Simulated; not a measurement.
# Cl2H2NSi: atomisation energy, by script

How much energy holds Cl2H2NSi together? Wanted for Cl2H2NSi: an atomisation energy.

Computed with the Python package of the program. Level of theory: MP2/def2-TZVP.

## 1. Starting point

Bond lengths: N1–Si2 1.667 Å, Si2–Cl3 2.011 Å, Si2–Cl4 2.027 Å, N1–H5 1.012 Å, N1–H6 1.082 Å. Angles: N1–Si2–Cl3 106.7°, N1–Si2–Cl4 107.5°, Cl3–Si2–Cl4 104.2°, Si2–N1–H5 112.6°, Si2–N1–H6 110.0°, H5–N1–H6 101.5°.

The script holds or builds the structure itself.

## 2. Script

Contents of tae_cl2h2nsi.py:

```python
from collections import Counter
import logging
import sys

import dft

logging.basicConfig(stream=sys.stdout, format="%(levelname)s:%(name)s:%(message)s")
logger = logging.getLogger("dft_job")
logger.setLevel(logging.INFO)

BASIS = "def2-TZVP"
LEVEL = "mp2"


def energy_of(molecule, charge=0, unpaired=0):
    calc = (
        molecule.calculation()
        .basis(gaussian=BASIS)
        .correlation(LEVEL, electrons="valence")
        .accuracy("high")
    )
    if charge:
        calc = calc.charge(charge)
    if unpaired:
        calc = calc.spin("collinear", total=unpaired)
    report = calc.run(threads=1, backend="cpu").report
    if report["published_state_doubts"]:
        print("  doubts:", report["published_state_doubts"])
    return report["free_energy_ev"]

GEOMETRY = """
N     0.11740    0.87710   -0.23400
Si   -0.34060   -0.61530    0.34970
Cl    1.22660   -1.33860    1.38150
Cl   -0.51050   -1.86410   -1.23850
H     0.23950    1.56140    0.50100
H    -0.69030    1.31550   -0.80580
"""


def main() -> None:
    system = dft.Crystal.molecule()
    for line in GEOMETRY.strip().splitlines():
        symbol, *xyz = line.split()
        system = system.atom(symbol, [float(v) for v in xyz])

    unpaired = {"N": 3, "Si": 2, "Cl": 1, "H": 1}
    counts = Counter(site.symbol for site in system.cartesian_sites)
    atom_energy = {s: energy_of(dft.Crystal.molecule().atom(s, (0, 0, 0)), 0, unpaired[s]) for s in counts}
    whole = energy_of(system, 0, 1)
    for s, e in atom_energy.items():
        logger.info(f"{s:2s} x{counts[s]}  {e:14.5f} eV")
    logger.info(f"Cl2H2NSi: {whole:.5f} eV")
    split = sum(counts[s] * e for s, e in atom_energy.items()) - whole
    logger.info(f"atomisation energy (no zero-point term): {96.485332 * split:.1f} kJ/mol, {split / sum(counts.values()):.3f} eV an atom")


if __name__ == "__main__":
    main()
```

## 3. What the engine is handed

The package turns the script's settings into the engine's input (first run):

```yaml
crystal:
  periodic: [false, false, false]
  atoms:
    - { symbol: "N", position_ang: [0.0, 0.0, 0.0] }
accuracy: high
basis:
  gaussian:
    orbitals: def2-TZVP
magnetization:
  spin_polarized: true
  initial_magnetization: 3.0
correlation:
  method: mp2
  electrons: valence
```

## 4. The run

Launch:

```
> python tae_cl2h2nsi.py
```

Standard output:

```text
INFO:dft_job:N  x1     -1482.95561 eV
INFO:dft_job:Si x1     -7861.52477 eV
INFO:dft_job:Cl x2    -12507.22714 eV
INFO:dft_job:H  x2       -13.60052 eV
INFO:dft_job:Cl2H2NSi: -34405.30848 eV
INFO:dft_job:atomisation energy (no zero-point term): 1849.9 kJ/mol, 3.195 eV an atom
```

It took 14 s on 1 thread of Arm Neoverse V2, shared host; peak memory 0.75 GiB.

## 5. What changed from run to run

The engine's inputs for some of the other runs:

Run 2, against run 1:

```diff
@@ -4 +4 @@
-    - { symbol: "N", position_ang: [0.0, 0.0, 0.0] }
+    - { symbol: Si, position_ang: [0.0, 0.0, 0.0] }
@@ -11 +11 @@
-  initial_magnetization: 3.0
+  initial_magnetization: 2.0
```

Run 3, against run 1:

```diff
@@ -4 +4 @@
-    - { symbol: "N", position_ang: [0.0, 0.0, 0.0] }
+    - { symbol: Cl, position_ang: [0.0, 0.0, 0.0] }
@@ -11 +11 @@
-  initial_magnetization: 3.0
+  initial_magnetization: 1.0
```

Run 5, against run 1:

```diff
@@ -4 +4,6 @@
-    - { symbol: "N", position_ang: [0.0, 0.0, 0.0] }
+    - { symbol: "N", position_ang: [0.1174, 0.8771, -0.234] }
+    - { symbol: Si, position_ang: [-0.3406, -0.6153, 0.3497] }
+    - { symbol: Cl, position_ang: [1.2266, -1.3386, 1.3815] }
+    - { symbol: Cl, position_ang: [-0.5105, -1.8641, -1.2385] }
+    - { symbol: H, position_ang: [0.2395, 1.5614, 0.501] }
+    - { symbol: H, position_ang: [-0.6903, 1.3155, -0.8058] }
@@ -11 +16 @@
-  initial_magnetization: 3.0
+  initial_magnetization: 1.0
```

## 6. The engine's runs

One row for each of the 5 runs:

```tsv
run	system	unpaired or total moment	energy (eV)	<S²>	iterations in all	CPU time (s)
1	N	3	-1482.9556	3.76	12	0.06
2	Si	2	-7861.5248	2.02	57	0.21
3	Cl	1	-12507.2271	0.76	39	0.2
4	H	1	-13.6005	0.75	12	0.01
5	Cl2H2NSi	1	-34405.3085	0.76	16	14
```

Totals carry meaning only in balanced differences at one level of theory.

## 7. What came out

| quantity | value |
| --- | --- |
| atomisation energy, no zero point | 1849.9 kJ/mol |
| runs compared | 5 |

What this shows: Zero-point motion and spin-orbit terms of the atoms are left out, and both would lower it. 1849.9 kJ/mol from the electronic energies, without the zero-point term. Reading the output:
- The geometry is a force-field or estimated start, not a minimum of this method, and the basis set is short of its limit. All parts are taken at fixed geometry, without zero-point energy.
- The run takes the species as open-shell (spin multiplicity 2), which needn't be its ground state.
